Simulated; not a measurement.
# InGaP2: what a guessed cell relaxes into, part 2 of 2

Aim: relax a trial structure of InGaP2 and see where it ends.

DFT PBE, scalar-relativistic, plane waves, PAW. Earlier steps stand in the parts before.

## (4) Relaxation on the finer mesh

The end of the coarse run is made exact in the group found at a tolerance of 0.06 Å and reduced to its primitive cell.

The input, input.yaml:

```yaml
crystal:
  lattice:
    - [3.876702909, 0.0, 0.0]
    - [0.0, 3.876702909, 0.0]
    - [0.0, 0.0, 5.1928413016]
  atoms:
    - { symbol: In, position: [0.5, 0.5, 0.5] }
    - { symbol: Ga, position: [0.0, 0.0, 0.0] }
    - { symbol: P, position: [0.0, 0.0, 0.5] }
    - { symbol: P, position: [0.5, 0.5, 0.0] }
basis:
  ecutwfc: 420
kpoints:
  mp_grid: { grid: [12, 12, 10] }
hamiltonian:
  xc: pbe
scf:
  occupations: { method: gaussian, width: 0.1 }
output:
  forces: true
  stress: true
  eigenvalues: true
relax:
  adjacent_minimum: "off"
  f_tol: 0.01
  max_steps: 80
  cell: { stress_tol: 0.05 }
```

Command:

```
$ dft run input.yaml --threads 1 --pin off --max-ram 2560MiB --backend cpu --events-out ev --progress --plain --runs-dir out
```

Standard output:

```text
Warning: RAYON_NUM_THREADS=1 ignored (pool sized by the plan → 1); use --threads N
Engine: dft, x86_64-unknown-linux-gnu
Pseudopotentials: kind: paw
Pseudopotential: In, paw, valence charge 13, recommended cutoff 420 eV (normal), In.paw
Pseudopotential: Ga, paw, valence charge 13, recommended cutoff 420 eV (normal), Ga.paw
Pseudopotential: P, paw, valence charge 5, recommended cutoff 420 eV (normal), P.paw
Functional definition: PBE
  parameter kappa = 0.804
  parameter beta = 0.06672455060314922
  exchange = pbe_x(kappa = kappa, mu = beta*pi^2/3)
  correlation = pbe_c(beta = beta)
Crystal: 4 atoms, lattice volume = 78.042 Å³
Basis set: ecut = 420 eV, 1529 PW (Γ), exchange–correlation on 54×54×72 points (8 copies of the dense FFT grid, shifted against one another)
Bands: 22, of which v1, the nominal top of the filled ones, is band 18 counted from 1 (17 counted from 0)
Symmetry: 16 space group operations
Space group: P4/mmm (ITA 123), of the structure as read, at distance tolerance 4.3e-5 Å
k-points: 168 of 1440
Non-local potential: In, projectors of the file, l = 0: 2, l = 1: 2, l = 2: 2, l = 3: 2
Non-local potential: Ga, projectors of the file, l = 0: 2, l = 1: 2, l = 2: 3, l = 3: 1
Non-local potential: P, projectors of the file, l = 0: 2, l = 1: 2, l = 2: 2
PAW form: soft (Blöchl's): semilocal exchange-correlation on the pseudo side does not see the compensation charge
PAW one-centre angular grid: In, 590 points (default); XC on 64 Gauss nodes
PAW one-centre angular grid: Ga, 590 points (default); XC on 64 Gauss nodes
PAW one-centre angular grid: P, 110 points (default); XC on 64 Gauss nodes
Initial density: superposition of atomic densities (neutral atoms: chi_scale 0, normalization atom), corrected by the library's trained network
Initial wavefunctions: pseudopotential atomic-orbital guess
Functional: x = pbe(κ = 0.804, μ = 0.2195149727645171), c = pbe(β = 0.06672455060314922)
SCF iter   1: F=—  HF=-10892.024274 eV  |F-HF|=—  |Δ(HF+E_count)|=         —  Δρ=2.39e-3  dr2=8.65e-3  ethr=1.77e-3  ⟨swp⟩=6.2  Hψ=18574  notcnv=0
preconditioner: auto → Kerker (q_TF=auto, 2.398 Å⁻¹)  [metal: Δε(μ)=0.012 eV  Ē_g=13.248 eV  σ=0.100 eV  W_gap=0.07  n_scr=18 (ndim 8)  ℏωp=25.2 eV  f_vac=0.000  D(μ)=2.45/eV (n_scr^D=18)]
SCF iter   2: F=—  HF=-10892.020083 eV  |F-HF|=—  |Δ(HF+E_count)|=   4.19e-3  Δρ=1.34e-3  dr2=1.99e-3  ethr=2.40e-5  ⟨swp⟩=2.6  Hψ=7431  notcnv=0
SCF iter   3: F=—  HF=-10892.019788 eV  |F-HF|=—  |Δ(HF+E_count)|=   2.95e-4  Δρ=5.10e-4  dr2=2.16e-4  ethr=5.52e-6  ⟨swp⟩=2.0  Hψ=6740  notcnv=0
SCF iter   4: F=—  HF=-10892.019714 eV  |F-HF|=—  |Δ(HF+E_count)|=   7.40e-5  Δρ=2.24e-4  dr2=3.58e-5  ethr=6.00e-7  ⟨swp⟩=2.0  Hψ=6739  notcnv=0
SCF iter   5: F=—  HF=-10892.019704 eV  |F-HF|=—  |Δ(HF+E_count)|=   9.99e-6  Δρ=1.16e-4  dr2=1.01e-5  ethr=9.96e-8  ⟨swp⟩=2.5  Hψ=6732  notcnv=0
SCF iter   6: F=—  HF=-10892.019711 eV  |F-HF|=—  |Δ(HF+E_count)|=   6.29e-6  Δρ=3.52e-5  dr2=1.15e-6  ethr=2.82e-8  ⟨swp⟩=2.0  Hψ=6766  notcnv=0
SCF iter   7: F=-10892.019711 eV  HF=-10892.019711 eV  |F-HF|=5.08e-8  |Δ(HF+E_count)|=   4.76e-8  Δρ=1.06e-5  dr2=8.56e-8  ethr=2.78e-10  ⟨swp⟩=5.6  Hψ=20206  notcnv=0
SCF 1 converged in 7 iterations: F = -10892.019711 eV  dr2 = 8.56e-8
relax step   1: F+E_penalty+E_count = -10892.01971057 eV  Δ(F+E_penalty+E_count) = +0.000e0 eV  max|allowed force component| = 4.659e-30 eV/Å  Δτ_max = 0.0000 Å  P = -0.045 GPa  Ω = 78.042 Å³  (7 SCF iters, dr2 threshold 1.00e-7 eV, accepted)
Crystal: 4 atoms, lattice volume = 77.049 Å³
Basis set: ecut = 420 eV, 1505 PW (Γ), exchange–correlation on 54×54×72 points (8 copies of the dense FFT grid, shifted against one another)
Initial density: handed on by an earlier stage of this run
Initial wavefunctions: those handed on with the density
iter 1 solved again at ethr=5.86e-6 eV; its pass at ethr=3.10e-3 eV (dr2=2.11e-3 eV) is discarded
SCF iter   1: F=—  HF=-10892.061830 eV  |F-HF|=—  |Δ(HF+E_count)|=         —  Δρ=1.44e-3  dr2=2.23e-3  ethr=5.86e-6  ⟨swp⟩=2.3  Hψ=24850  notcnv=0
preconditioner: auto → Kerker (q_TF=auto, 2.403 Å⁻¹)  [metal: Δε(μ)=0.003 eV  Ē_g=13.273 eV  σ=0.100 eV  W_gap=0.02  n_scr=20 (ndim 8)  ℏωp=25.4 eV  f_vac=0.000  D(μ)=2.55/eV (n_scr^D=20)]
SCF iter   2: F=—  HF=-10892.061456 eV  |F-HF|=—  |Δ(HF+E_count)|=   3.73e-4  Δρ=8.47e-4  dr2=6.98e-4  ethr=5.86e-6  ⟨swp⟩=1.2  Hψ=3744  notcnv=0
SCF iter   3: F=—  HF=-10892.061285 eV  |F-HF|=—  |Δ(HF+E_count)|=   1.71e-4  Δρ=1.67e-4  dr2=2.73e-5  ethr=1.94e-6  ⟨swp⟩=2.2  Hψ=4841  notcnv=0
SCF iter   4: F=—  HF=-10892.061266 eV  |F-HF|=—  |Δ(HF+E_count)|=   1.94e-5  Δρ=4.98e-5  dr2=1.63e-6  ethr=7.58e-8  ⟨swp⟩=2.0  Hψ=6640  notcnv=0
SCF iter   5: F=—  HF=-10892.061267 eV  |F-HF|=—  |Δ(HF+E_count)|=   7.04e-7  Δρ=3.42e-5  dr2=6.36e-7  ethr=1.11e-9  ⟨swp⟩=7.6  Hψ=20744  notcnv=0
SCF iter   6: F=-10892.061266 eV  HF=-10892.061266 eV  |F-HF|=1.62e-8  |Δ(HF+E_count)|=   6.34e-7  Δρ=6.89e-6  dr2=3.63e-8  ethr=1.11e-9  ⟨swp⟩=6.0  Hψ=18427  notcnv=0
SCF 2 converged in 6 iterations: F = -10892.061266 eV  dr2 = 3.63e-8
relax step   2: F+E_penalty+E_count = -10892.06126612 eV  Δ(F+E_penalty+E_count) = -4.156e-2 eV  max|allowed force component| = 9.318e-30 eV/Å  Δτ_max = 0.0000 Å  P = +0.609 GPa  Ω = 77.049 Å³  energy of the carried Pulay correction = +2.677e-4 eV  (6 SCF iters, dr2 threshold 4.00e-7 eV, accepted)
Crystal: 4 atoms, lattice volume = 78.022 Å³
Basis set: ecut = 420 eV, 1513 PW (Γ), exchange–correlation on 54×54×72 points (8 copies of the dense FFT grid, shifted against one another)
iter 1 solved again at ethr=2.65e-6 eV; its pass at ethr=3.10e-3 eV (dr2=9.52e-4 eV) is discarded
SCF iter   1: F=—  HF=-10892.067638 eV  |F-HF|=—  |Δ(HF+E_count)|=         —  Δρ=8.96e-4  dr2=9.71e-4  ethr=2.65e-6  ⟨swp⟩=2.1  Hψ=25942  notcnv=0
preconditioner: auto → Kerker (q_TF=auto, 2.398 Å⁻¹)  [metal: Δε(μ)=0.003 eV  Ē_g=13.228 eV  σ=0.100 eV  W_gap=0.02  n_scr=20 (ndim 8)  ℏωp=25.2 eV  f_vac=0.000  D(μ)=2.70/eV (n_scr^D=20)]
SCF iter   2: F=—  HF=-10892.067451 eV  |F-HF|=—  |Δ(HF+E_count)|=   1.87e-4  Δρ=5.28e-4  dr2=3.21e-4  ethr=2.65e-6  ⟨swp⟩=1.1  Hψ=3712  notcnv=0
SCF iter   3: F=—  HF=-10892.067367 eV  |F-HF|=—  |Δ(HF+E_count)|=   8.40e-5  Δρ=1.06e-4  dr2=9.26e-6  ethr=8.91e-7  ⟨swp⟩=2.0  Hψ=5017  notcnv=0
SCF iter   4: F=—  HF=-10892.067368 eV  |F-HF|=—  |Δ(HF+E_count)|=   1.50e-6  Δρ=5.84e-5  dr2=2.39e-6  ethr=2.57e-8  ⟨swp⟩=2.0  Hψ=6590  notcnv=0
SCF iter   5: F=-10892.067367 eV  HF=-10892.067367 eV  |F-HF|=9.56e-9  |Δ(HF+E_count)|=   1.42e-6  Δρ=1.88e-5  dr2=3.03e-7  ethr=1.11e-9  ⟨swp⟩=5.3  Hψ=20878  notcnv=0
SCF 3 converged in 5 iterations: F = -10892.067367 eV  dr2 = 3.03e-7
relax step   3: F+E_penalty+E_count = -10892.06736705 eV  Δ(F+E_penalty+E_count) = -6.101e-3 eV  max|allowed force component| = 1.717e-28 eV/Å  Δτ_max = 0.0000 Å  P = -0.440 GPa  Ω = 78.022 Å³  energy of the carried Pulay correction = -1.634e-5 eV  (5 SCF iters, dr2 threshold 4.00e-7 eV, accepted)
Crystal: 4 atoms, lattice volume = 77.483 Å³
Basis set: ecut = 420 eV, 1489 PW (Γ), exchange–correlation on 54×54×72 points (8 copies of the dense FFT grid, shifted against one another)
iter 1 solved again at ethr=4.43e-7 eV; its pass at ethr=3.10e-3 eV (dr2=1.60e-4 eV) is discarded
SCF iter   1: F=—  HF=-10892.068357 eV  |F-HF|=—  |Δ(HF+E_count)|=         —  Δρ=3.83e-4  dr2=1.84e-4  ethr=4.43e-7  ⟨swp⟩=3.1  Hψ=24068  notcnv=0
preconditioner: auto → Kerker (q_TF=auto, 2.401 Å⁻¹)  [metal: Δε(μ)=0.006 eV  Ē_g=13.248 eV  σ=0.100 eV  W_gap=0.03  n_scr=20 (ndim 8)  ℏωp=25.3 eV  f_vac=0.000  D(μ)=2.70/eV (n_scr^D=20)]
SCF iter   2: F=—  HF=-10892.068301 eV  |F-HF|=—  |Δ(HF+E_count)|=   5.52e-5  Δρ=2.07e-4  dr2=4.84e-5  ethr=4.43e-7  ⟨swp⟩=1.9  Hψ=4010  notcnv=0
SCF iter   3: F=—  HF=-10892.068292 eV  |F-HF|=—  |Δ(HF+E_count)|=   9.19e-6  Δρ=5.01e-5  dr2=1.84e-6  ethr=1.34e-7  ⟨swp⟩=2.0  Hψ=4960  notcnv=0
SCF iter   4: F=—  HF=-10892.068293 eV  |F-HF|=—  |Δ(HF+E_count)|=   4.66e-7  Δρ=2.75e-5  dr2=4.79e-7  ethr=1.11e-9  ⟨swp⟩=7.9  Hψ=20910  notcnv=0
SCF iter   5: F=-10892.068292 eV  HF=-10892.068292 eV  |F-HF|=3.59e-8  |Δ(HF+E_count)|=   3.41e-7  Δρ=8.04e-6  dr2=5.22e-8  ethr=1.11e-9  ⟨swp⟩=5.9  Hψ=18195  notcnv=0
SCF 4 converged in 5 iterations: F = -10892.068292 eV  dr2 = 5.22e-8
relax step   4: F+E_penalty+E_count = -10892.06829225 eV  Δ(F+E_penalty+E_count) = -9.252e-4 eV  max|allowed force component| = 1.106e-28 eV/Å  Δτ_max = 0.0000 Å  P = +0.091 GPa  Ω = 77.483 Å³  energy of the carried Pulay correction = +1.348e-4 eV  (5 SCF iters, dr2 threshold 4.00e-7 eV, accepted)
Crystal: 4 atoms, lattice volume = 77.573 Å³
iter 1 solved again at ethr=1.19e-8 eV; its pass at ethr=3.10e-3 eV (dr2=4.28e-6 eV) is discarded
SCF iter   1: F=—  HF=-10892.068317 eV  |F-HF|=—  |Δ(HF+E_count)|=         —  Δρ=6.24e-5  dr2=4.83e-6  ethr=1.19e-8  ⟨swp⟩=3.2  Hψ=23794  notcnv=0
preconditioner: auto → Kerker (q_TF=auto, 2.401 Å⁻¹)  [metal: Δε(μ)=0.008 eV  Ē_g=13.247 eV  σ=0.100 eV  W_gap=0.05  n_scr=20 (ndim 8)  ℏωp=25.3 eV  f_vac=0.000  D(μ)=2.71/eV (n_scr^D=20)]
SCF iter   2: F=—  HF=-10892.068299 eV  |F-HF|=—  |Δ(HF+E_count)|=   1.78e-5  Δρ=3.30e-5  dr2=1.20e-6  ethr=1.19e-8  ⟨swp⟩=2.0  Hψ=4111  notcnv=0
SCF iter   3: F=—  HF=-10892.068299 eV  |F-HF|=—  |Δ(HF+E_count)|=   2.63e-7  Δρ=7.61e-6  dr2=3.84e-8  ethr=3.34e-9  ⟨swp⟩=2.0  Hψ=4990  notcnv=0
SCF iter   4: F=-10892.068299 eV  HF=-10892.068299 eV  |F-HF|=1.61e-8  |Δ(HF+E_count)|=   1.72e-9  Δρ=3.75e-6  dr2=9.45e-9  ethr=8.47e-11  ⟨swp⟩=5.9  Hψ=18636  notcnv=0
SCF 5 converged in 4 iterations: F = -10892.068299 eV  dr2 = 9.45e-9
relax step   5: F+E_penalty+E_count = -10892.06829864 eV  Δ(F+E_penalty+E_count) = -6.390e-6 eV  max|allowed force component| = 4.023e-29 eV/Å  Δτ_max = 0.0000 Å  P = -0.000 GPa  Ω = 77.573 Å³  energy of the carried Pulay correction = +1.094e-4 eV  (4 SCF iters, dr2 threshold 3.05e-8 eV, accepted)
Initial wavefunctions: pseudopotential atomic-orbital guess (no wavefunctions were taken with the density)
iter 1 solved again at ethr=4.72e-7 eV; its pass at ethr=3.10e-3 eV (dr2=1.70e-4 eV) is discarded
SCF iter   1: F=—  HF=-10892.067906 eV  |F-HF|=—  |Δ(HF+E_count)|=         —  Δρ=2.32e-4  dr2=1.10e-6  ethr=4.72e-7  ⟨swp⟩=3.1  Hψ=27618  notcnv=0
preconditioner: auto → Kerker (q_TF=auto, 2.401 Å⁻¹)  [metal: Δε(μ)=0.008 eV  Ē_g=13.246 eV  σ=0.100 eV  W_gap=0.04  n_scr=20 (ndim 8)  ℏωp=25.3 eV  f_vac=0.000  D(μ)=2.71/eV (n_scr^D=20)]
SCF iter   2: F=—  HF=-10892.068141 eV  |F-HF|=—  |Δ(HF+E_count)|=   2.36e-4  Δρ=1.18e-4  dr2=3.06e-7  ethr=3.06e-9  ⟨swp⟩=2.5  Hψ=6439  notcnv=0
SCF iter   3: F=—  HF=-10892.068219 eV  |F-HF|=—  |Δ(HF+E_count)|=   7.72e-5  Δρ=2.85e-6  dr2=3.55e-9  ethr=8.50e-10  ⟨swp⟩=2.5  Hψ=6758  notcnv=0
SCF iter   4: F=—  HF=-10892.068219 eV  |F-HF|=—  |Δ(HF+E_count)|=   7.86e-9  Δρ=1.56e-6  dr2=9.92e-10  ethr=9.85e-12  ⟨swp⟩=2.0  Hψ=6751  notcnv=0
SCF iter   5: F=—  HF=-10892.068219 eV  |F-HF|=—  |Δ(HF+E_count)|=   4.85e-9  Δρ=4.69e-7  dr2=1.44e-10  ethr=2.76e-12  ⟨swp⟩=2.0  Hψ=6721  notcnv=0
SCF iter   6: F=—  HF=-10892.068219 eV  |F-HF|=—  |Δ(HF+E_count)|=  4.73e-11  Δρ=2.51e-7  dr2=4.70e-11  ethr=1.00e-12  ⟨swp⟩=6.4  Hψ=17012  notcnv=0
SCF iter   7: F=-10892.068219 eV  HF=-10892.068219 eV  |F-HF|=1.82e-12  |Δ(HF+E_count)|=  3.27e-11  Δρ=5.52e-8  dr2=1.70e-12  ethr=1.00e-12  ⟨swp⟩=4.7  Hψ=12522  notcnv=0
SCF 6 converged in 7 iterations: F = -10892.068219 eV  dr2 = 1.70e-12
relax step   6: F+E_penalty+E_count = -10892.06821873 eV  Δ(F+E_penalty+E_count) = +7.991e-5 eV  max|allowed force component| = 3.925e-29 eV/Å  Δτ_max = 0.0000 Å  P = -0.000 GPa  Ω = 77.573 Å³  stress off target by 9.52e-4 GPa  SCF on the basis re-selected at this cell (its energy is not comparable with the rows above)  (7 SCF iters)
basis re-selected at this cell: Δ(F+E_penalty+E_count) = +7.991e-5 eV, ΔP = +0.000 GPa vs the last step (what re-selecting the basis moved, of the pressure what is left beyond the Pulay correction that the steps carried, after the strain that the cell walked since its last selection, with what the two solves' SCF thresholds leave and, on support functions, any second-order correction that the steps lacked; it is no measure of the basis error at this ecutwfc). This SCF's stress stands 9.52e-4 GPa from its target on what of the cell is left free (relax.cell.stress_tol is 5.00e-2 GPa) and its largest allowed force component is 3.92e-29 eV/Å (relax.f_tol is 1.00e-2 eV/Å): within both
SCF converged after 7 iterations
Free energy (F): -10892.068219 eV
Harris-Foulkes:  -10892.068219 eV  (|F-HF|=1.82e-12)
Internal energy: -10892.054693 eV  (E = F + TS)
E sigma→0 (E₀):  -10892.061456 eV
Entropy (-TS):   -0.013526 eV (-3.381 meV/atom)
Fermi energy:    9.086256 eV
--- Per-component energies (eV) ---
  E_band       = -38.747970
  E_kinetic    = 496.406715
  E_local      = -3205.487780  (includes V_loc(G=0)·N_el)
  E_nonlocal   = 860.594100
  E_hartree    = 1409.366950
  E_xc         = -405.927894
  E_vxc        = -277.096739  (∫ρ·V_xc dr)
  E_paw        = -7283.776872  (= ΣΔE_a)
  E_vpaw       = -731.898116  (= ΣTr[D̂ρ^β])
  E_aug_tail   = -0.000076  (compensation charges beyond the density's cutoff)
  E_ewald      = -2763.229836
  E_smearing   = -0.013526  (= −TS)
  E_closure    = 0.000000  (closes the sum)
  Σ components = -10892.068219   (vs F -10892.068219, Δ=0.00e0)
--- Forces (eV/Å), atoms counted from 1 ---
  atom   1  In    -0.00000000     0.00000000     0.00000000
  atom   2  Ga    -0.00000000    -0.00000000     0.00000000
  atom   3  P     -0.00000000    -0.00000000     0.00000000
  atom   4  P      0.00000000    -0.00000000     0.00000000
  max |Σ_I F_I| component: 4.97e-29 eV/Å
--- Stress (GPa, compression-positive) ---
        0.000460       0.000000       0.000000
        0.000000       0.000460       0.000000
        0.000000       0.000000      -0.000952
  P = ⅓ Tr σ = -0.0000 GPa (-0.000 kbar)
--- Band table (eV; the first three rows and the last of 168) ---
  k-point 0: bands = ["-5.6392", "-5.4969", "-5.4914", "-5.4717", "-5.4717", "-5.3687", "-5.2254", "-5.1850", "-5.1044", "-5.1044", "-3.3855", "0.0913", "3.8128", "6.1423", "6.6255", "6.6255", "8.8946", "8.9319", "8.9319", "9.9865", "12.7835", "16.1734"]
  k-point 1: bands = ["-5.6326", "-5.4967", "-5.4913", "-5.4713", "-5.4713", "-5.3697", "-5.2255", "-5.1851", "-5.1051", "-5.1051", "-3.3399", "-0.1070", "4.0085", "6.2716", "6.6690", "6.6690", "8.4218", "8.8555", "8.8555", "10.5485", "12.8272", "15.9760"]
  k-point 2: bands = ["-5.6142", "-5.4963", "-5.4910", "-5.4705", "-5.4705", "-5.3737", "-5.2258", "-5.1853", "-5.1071", "-5.1071", "-3.2018", "-0.5810", "4.4445", "6.6662", "6.7973", "6.7973", "7.7559", "8.6433", "8.6433", "11.4647", "12.9580", "14.9435"]
  k-point 167: bands = ["-5.5924", "-5.5275", "-5.5067", "-5.4801", "-5.4801", "-5.4409", "-5.2256", "-5.1528", "-5.1528", "-5.0394", "0.0076", "0.3200", "3.6592", "4.2153", "4.8071", "4.8071", "5.0874", "5.0874", "11.0994", "11.9842", "13.2597", "14.1035"]
--- Relaxed structure (5 steps of the walk, 5 accepted, 1 SCFs on fresh bases) ---
  F+E_penalty+E_count = -10892.06821873 eV   max|allowed force component| = 3.925e-29 eV/Å   (the final SCF, on the basis selected at the relaxed cell)
  cell:  # Å, volume = 77.5728 Å³
    - [3.803595753307239, -3.4942687526495e-34, 0.0]
    - [-3.4942687526495e-34, 3.803595753307239, 0.0]
    - [0.0, 0.0, 5.361925561762951]
  atoms:
    - { symbol: In, position: [0.5000000000000001, 0.5000000000000001, 0.5000000000000001] }
    - { symbol: Ga, position: [-2.2887055232961696e-35, -3.6386415314724473e-37, 0.0] }
    - { symbol: P, position: [7.386442308889069e-36, 4.123793735668773e-37, 0.5000000000000001] }
    - { symbol: P, position: [0.5000000000000001, 0.5000000000000001, 0.0] }
```

Wall time 100 s (1 thread of AMD EPYC 7R43 (Zen 3), shared host); peak memory 0.6 GiB.

The steps of the relaxation:

```csv
step,energy from step 1 (eV/cell),largest force component (eV/Å),pressure (GPa),volume (Å³)
1,0.0000,0.0000,-0.05,78.04
2,-0.0416,0.0000,0.61,77.05
3,-0.0477,0.0000,-0.44,78.02
4,-0.0486,0.0000,0.09,77.48
5,-0.0486,0.0000,0.00,77.57
6,-0.0485,0.0000,0.00,77.57
```

Step 1 is the start. Step 6 repeats the geometry before it on a plane-wave basis chosen anew for that cell, so its energy need not be comparable with the rows above.

|  | before | after | change |
| --- | --- | --- | --- |
| a (Å) | 3.877 | 3.804 | -1.9 % |
| b (Å) | 3.877 | 3.804 | -1.9 % |
| c (Å) | 5.193 | 5.362 | +3.3 % |
| volume (Å³/atom) | 19.51 | 19.39 | -0.6 % |
| shortest distance (Å) | 2.596 | 2.681 | +3.3 % |
| space group (0.01 Å) | P4/mmm | P4/mmm | same |

The run keeps the 16 symmetry operations of the start, so it could not have lowered the symmetry.

## (5) The same system, input altered

The input, input.yaml:

```yaml
crystal:
  lattice:
    - [3.8035957533, 0.0, 0.0]
    - [0.0, 3.8035957533, 0.0]
    - [0.0, 0.0, 5.3619255618]
  atoms:
    - { symbol: In, position: [0.5, 0.5, 0.5] }
    - { symbol: Ga, position: [0.0, 0.0, 0.0] }
    - { symbol: P, position: [0.0, 0.0, 0.5] }
    - { symbol: P, position: [0.5, 0.5, 0.0] }
basis:
  ecutwfc: 420
kpoints:
  mp_grid: { grid: [12, 12, 10] }
hamiltonian:
  xc: pbe
scf:
  occupations: { method: gaussian, width: 0.1 }
  convergence: { dr2_threshold: 0.0001 }
output:
  forces: true
  eigenvalues: true
  stress: true
```

Command:

```
$ dft run input.yaml --threads 1 --pin off --max-ram 2560MiB --backend cpu --events-out ev --progress --plain --runs-dir out
```

Standard output, cut to the lines that bear on the results:

```text
Warning: scf.convergence.dr2_threshold = 1e-4 eV is looser than this run's default, which is 1e-7 eV or tighter. The error in the forces grows as the threshold's square root, so leave the key out unless less accurate forces are enough
Warning: output.stress: scf.convergence.dr2_threshold = 1e-4 eV is looser than the 4e-10 eV advised for a printed stress (1e-10 eV for each atom of the cell: 4). What an SCF threshold leaves in a stress goes as its square root, and in the free energy as the threshold itself, and one [...]
Warning: RAYON_NUM_THREADS=1 ignored (pool sized by the plan → 1); use --threads N
[...]
[... 5 set-up lines as earlier in the session ...]
[...]
Crystal: 4 atoms, lattice volume = 77.573 Å³
Basis set: ecut = 420 eV, 1489 PW (Γ), exchange–correlation on 54×54×72 points (8 copies of the dense FFT grid, shifted against one another)
Bands: 22, of which v1, the nominal top of the filled ones, is band 18 counted from 1 (17 counted from 0)
[... 2 set-up lines as earlier in the session ...]
k-points: 168 of 1440
[...]
SCF iter   1: F=—  HF=-10892.072704 eV  |F-HF|=—  |Δ(HF+E_count)|=         —  Δρ=2.43e-3  dr2=8.86e-3  ethr=1.77e-3  ⟨swp⟩=6.2  Hψ=18595  notcnv=0
[...]
SCF iter   6: F=-10892.068218 eV  HF=-10892.068219 eV  |F-HF|=3.39e-7  |Δ(HF+E_count)|=   5.95e-6  Δρ=3.06e-5  dr2=9.54e-7  ethr=2.85e-8  ⟨swp⟩=4.3  Hψ=16119  notcnv=0
[...]
SCF converged after 6 iterations
Free energy (F): -10892.068218 eV
[...]
E sigma→0 (E₀):  -10892.061456 eV
Entropy (-TS):   -0.013524 eV (-3.381 meV/atom)
Fermi energy:    9.086355 eV
[...]
--- Forces (eV/Å), atoms counted from 1 ---
  atom   1  In     0.00000000    -0.00000000     0.00000000
  atom   2  Ga     0.00000000     0.00000000     0.00000000
  atom   3  P      0.00000000     0.00000000     0.00000000
  atom   4  P      0.00000000     0.00000000     0.00000000
[...]
--- Stress (GPa, compression-positive) ---
       -0.000634       0.000000       0.000000
        0.000000      -0.000634       0.000000
        0.000000       0.000000      -0.001537
  P = ⅓ Tr σ = -0.0009 GPa (-0.009 kbar)
--- Band table (eV; the first three rows and the last of 168) ---
[... band rows left out ...]
[...]
```

Wall time 15 s (1 thread of AMD EPYC 7R43 (Zen 3), shared host); peak memory 0.56 GiB.

## (6) Can this result be trusted?

This run ends as converged, with warnings (force scf threshold loose, stress scf threshold loose). Its log warns: «scf.convergence.dr2_threshold = 1e-4 eV is looser than this run's default, which is 1e-7 eV or tighter. The error in the forces grows as the threshold's square root ...»

The threshold asked is loose, but the program put off the close and ended at dr2 = 9.5e-7, so little accuracy was lost here.

To undo it: delete scf.convergence.dr2_threshold (the default then holds).

```tsv
run	ending	energy change	pressure (GPa)	gap (eV)	force (eV/Å)	cycles	time
step 4	converged	0	0.0	0.00	0.00	-	100 s
altered	converged	0.0 meV/atom	0.0	0.00	0.00	6	15 s
```

With the changed convergence setting the energy agrees within 0.5 meV/atom.

## (7) What came out

This closing draws on all 2 parts. Changes of volume or cell count from the first structure of part 1.

| quantity | value |
| --- | --- |
| symmetry at the end (tolerance 0.05 Å) | space group P4/mmm (No. 123) |
| conventional cell | a = 3.804 Å, b = 3.804 Å, c = 5.362 Å, α = 90.00°, β = 90.00°, γ = 90.00° |
| volume | 19.39 Å³/atom |
| energy over the elements, black P | +0.04 eV/atom |
| gap on the mesh | none (metal) |

What this shows: The space group P4/mmm (No. 123) is kept, and the volume per atom shrinks by 7.8 % from the first guess. The formation energy of this structure is too near zero to say whether it is bound against the elements. No finished test with a distortion of lower symmetry is shown, so the end may be a saddle point.
